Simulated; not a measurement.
## C2H4F2Sn, SMILES [F][Sn]1([F])[CH2][CH2]1: vertical energies of changing the electron count, step by step

With the program's Python interface.

Run as a notebook:

```python
import dft as az
```

```python
def total_energy(molecule, charge=0, unpaired=0):
    calc = (
        molecule.calculation()
        .basis(gaussian="def2-SVPD")
        .functional("r2scan")
    )
    if charge:
        calc = calc.charge(charge)
    if unpaired:
        calc = calc.spin("collinear", total=unpaired)
    report = calc.run(threads=1).report
    if report["published_state_doubts"]:
        print("  doubts:", report["published_state_doubts"])
    return report["free_energy_ev"]
```

```python
geometry_ang = [
    ("F", (0.8661, -2.5667, -0.6783)),
    ("Sn", (0.8733, -0.9325, 0.4208)),
    ("F", (2.6024, -0.1452, 0.6729)),
    ("C", (-0.1822, 0.5832, -0.677)),
    ("C", (-0.8961, 0.3078, 0.6004)),
    ("H", (0.2365, 1.5807, -0.7448)),
    ("H", (-0.7952, 0.1838, -1.5413)),
    ("H", (-1.8201, -0.2202, 0.5399)),
    ("H", (-0.7963, 1.1627, 1.3904)),
]
molecule = az.Crystal.molecule()
for symbol, xyz in geometry_ang:
    molecule = molecule.atom(symbol, xyz)
```

```python
# delta-SCF style differences, no relaxation
parent = total_energy(molecule, 0, 0)
cation = total_energy(molecule, 1, 1)
print(f"E(N)   = {parent:.5f} eV")
print(f"E(N-1) = {cation:.5f} eV  (1 unpaired)")
print(f"vertical ionisation energy {cation - parent:.3f} eV")
anion = total_energy(molecule, -1, 1)
print(f"E(N+1) = {anion:.5f} eV  (1 unpaired)")
print(f"vertical electron affinity {parent - anion:.3f} eV" + ("" if anion < parent else " (unbound in this basis)"))
print(f"fundamental gap IP - EA = {cation + anion - 2 * parent:.3f} eV")
```

    E(N)   = -13396.56933 eV
    E(N-1) = -13388.15977 eV  (1 unpaired)
    vertical ionisation energy 8.410 eV
    E(N+1) = -13398.24151 eV  (1 unpaired)
    vertical electron affinity 1.672 eV
    fundamental gap IP - EA = 6.737 eV

At this unrelaxed geometry removing an electron costs 8.41 eV and adding one releases 1.67 eV.

What to keep in mind:
- Total energies depend on the basis set; only differences at equal settings carry meaning.
- The geometry is a force-field or estimated start, not a minimum of this method, and the basis set is short of its limit. All parts are taken at fixed geometry, without zero-point energy. At an unrelaxed start these energies can be a whole eV from those at the minimum, and a small affinity can change sign.
- def2 sets replace the cores of elements past krypton by effective core potentials.
- It ran for 56 s on 1 thread of Arm Neoverse V2, on a shared host, peak memory 0.35 GiB.
